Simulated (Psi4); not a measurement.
# UPBE/cc-pVDZ (sweep point 4) run of GeHF2 (SMILES [F][GeH][F])

What is the vertical electron affinity of GeHF2 at UPBE/cc-pVDZ (sweep point 4)? 

Program for the calculation: Psi4 1.11.

4 further runs of the same task are left out: 4 set aside as unsound or not needed.

### 1 Starting point

The species is GeHF2 (4 atoms), meant as a doublet with charge 0. SMILES: `[F][GeH][F]`. The shape is that of a PBE0-D4/def2-TZVP optimisation.

Bond lengths: F1–Ge2 1.732 Å, Ge2–F3 1.732 Å, Ge2–H4 1.564 Å. Angles: F1–Ge2–F3 103.8°, F1–Ge2–H4 106.9°, F3–Ge2–H4 107.0°.

### 2 The energy at UPBE/cc-pVDZ (sweep point 4)

Contents of job.in:

```
memory 1600 mb

molecule molecule1 {
  0 2
  F     -0.250300    -0.050400     1.551900
  Ge     0.499400    -0.086500    -0.009500
  F     -0.446800    -1.234800    -0.896800
  H      0.253200     1.311400    -0.665800
  symmetry c1
}

set {
  basis                cc-pVDZ
  reference            uks
  puream               true
  scf_type             pk
  dft_radial_points    50
  dft_spherical_points 194
  maxiter              100
}

e_tot, wfn = energy("pbe", return_wfn=True)
print_variables()
```

Command:

```
psi4 job.in job.out -n 1
```

job.out:

```text
[...]
  Running in c1 symmetry.
[...]
  Nuclear repulsion =  206.082072780868685
[...]
  Multiplicity = 2
[...]
  Nalpha       = 26
  Nbeta        = 25
[...]
    Number of basis functions: 60
[...]
   @UKS iter   1: -2276.24801711745522   -2.97642e+00   1.73672e-02 ADIIS/DIIS
[...]
   @UKS iter   9: -2276.77975482288184   -4.14639e-09   9.52123e-07 DIIS
[...]
   @S^2 Observed:                7.518989741E-01
[...]
    Orbital Energies [Eh]
    ---------------------
    Alpha Occupied:
       1A   -397.146711     2A    -49.254914     3A    -43.870429
       4A    -43.869734     5A    -43.869288     6A    -24.260368
       7A    -24.260354     8A     -6.047250     9A     -4.263019
      10A     -4.262723    11A     -4.259878    12A     -1.181534
      13A     -1.172001    14A     -1.162888    15A     -1.162210
      16A     -1.161220    17A     -1.061901    18A     -1.037668
      19A     -0.518591    20A     -0.402405    21A     -0.395994
      22A     -0.369021    23A     -0.341745    24A     -0.332796
      25A     -0.332282    26A     -0.219177
    Alpha Virtual:
[...]
  @UKS Final Energy: -2276.77975482288184
   => Energetics <=
    Nuclear Repulsion Energy =            206.0820727808686854
    One-Electron Energy =               -3583.5316008482386678
    Two-Electron Energy =                1200.5041138604624393
    DFT Exchange-Correlation Energy =     -99.8343406159742131
    Empirical Dispersion Energy =           0.0000000000000000
    VV10 Nonlocal Energy =                  0.0000000000000000
    Total Energy =                      -2276.7797548228818414
[...]
 Multipole Moments:
 ------------------------------------------------------------------------------------
     Multipole            Electronic (a.u.)      Nuclear  (a.u.)        Total (a.u.)
 ------------------------------------------------------------------------------------
 L = 1.  Multiply by 2.5417464519 to convert [e a0] to [Debye]
 Dipole X            :          2.2226042           -1.5990694            0.6235348
 Dipole Y            :         -0.0922797            0.5568260            0.4645463
 Dipole Z            :         -0.1340203           -0.1408755           -0.2748958
 Magnitude           :                                                    0.8247222
[...]
```

It took 6.3 s on 1 thread of Intel Xeon 6975P-C (Granite Rapids), shared host; peak memory 0.47 GiB.

### 3 The singlet anion

Contents of calc.in:

```
memory 1600 MB

molecule {
  -1 1
  F     -0.250300    -0.050400     1.551900
  Ge     0.499400    -0.086500    -0.009500
  F     -0.446800    -1.234800    -0.896800
  H      0.253200     1.311400    -0.665800
  units angstrom
  symmetry c1
}

set reference rks
set puream true
set scf_type pk
set dft_radial_points 50
set dft_spherical_points 194

E = energy('pbe/cc-pVDZ')
```

Command:

```
psi4 calc.in calc.out -n 1
```

calc.out:

```text
[...]
  Running in c1 symmetry.
[...]
  Nuclear repulsion =  206.082072780868685
[...]
  Multiplicity = 1
[...]
  Nalpha       = 26
  Nbeta        = 26
[...]
    Number of basis functions: 60
[...]
   @RKS iter   1: -2276.12928912260759   -2.85769e+00   1.85997e-02 ADIIS/DIIS
[...]
   @RKS iter   8: -2276.82410902213678   -2.44293e-07   7.04932e-07 DIIS
[...]
    Orbital Energies [Eh]
    ---------------------
    Doubly Occupied:
       1A   -396.838332     2A    -48.947971     3A    -43.563062
       4A    -43.562765     5A    -43.562065     6A    -23.996586
       7A    -23.996575     8A     -5.739582     9A     -3.956809
      10A     -3.954563    11A     -3.949826    12A     -0.883010
      13A     -0.869776    14A     -0.854737    15A     -0.853691
      16A     -0.851835    17A     -0.797070    18A     -0.772573
      19A     -0.246262    20A     -0.145410    21A     -0.133232
      22A     -0.112096    23A     -0.088056    24A     -0.084455
      25A     -0.073272    26A      0.082233
[...]
  @RKS Final Energy: -2276.82410902213678
   => Energetics <=
    Nuclear Repulsion Energy =            206.0820727808686854
    One-Electron Energy =               -3598.0104170983004224
    Two-Electron Energy =                1215.2546620226880805
    DFT Exchange-Correlation Energy =    -100.1504267273930679
    Empirical Dispersion Energy =           0.0000000000000000
    VV10 Nonlocal Energy =                  0.0000000000000000
    Total Energy =                      -2276.8241090221367813
[...]
 Multipole Moments:
 ------------------------------------------------------------------------------------
     Multipole            Electronic (a.u.)      Nuclear  (a.u.)        Total (a.u.)
 ------------------------------------------------------------------------------------
 L = 1.  Multiply by 2.5417464519 to convert [e a0] to [Debye]
 Dipole X            :          1.3398585           -1.5990694           -0.2592108
 Dipole Y            :         -0.5551311            0.5568260            0.0016950
 Dipole Z            :          0.1607552           -0.1408755            0.0198797
 Magnitude           :                                                    0.2599775
[...]
```

Wall time 5.4 s (1 thread of Intel Xeon 6975P-C (Granite Rapids), shared host); peak memory 0.47 GiB.

### 4 Summary of results

Level: UPBE/cc-pVDZ (sweep point 4).

| quantity | value |
| --- | --- |
| doublet GeHF2: total energy | -2276.77975 Eh |
| doublet GeHF2: dipole moment | 2.10 D |
| doublet GeHF2: HOMO energy (highest over α and β) | -5.96 eV |
| doublet GeHF2: LUMO energy (lowest over α and β) | -4.62 eV |
| doublet GeHF2: ⟨S²⟩ | 0.752 |
| singlet anion: total energy | -2276.82411 Eh |
| singlet anion: HOMO energy | 2.24 eV |
| singlet anion: LUMO energy | 6.23 eV |
| singlet anion: HOMO–LUMO gap (to an unbound level, set by the basis) | 4.00 eV |
| vertical electron affinity (to the singlet anion) | 1.207 eV |

**Reading.** At fixed nuclei the extra electron is bound by 1.21 eV (28 kcal/mol). The basis has no diffuse functions, so the error can be as large as this value. The HOMO (singlet anion) lies at positive energy, 2.24 eV, as semi-local functionals often give for anions; only total energies tell whether the electron is bound.
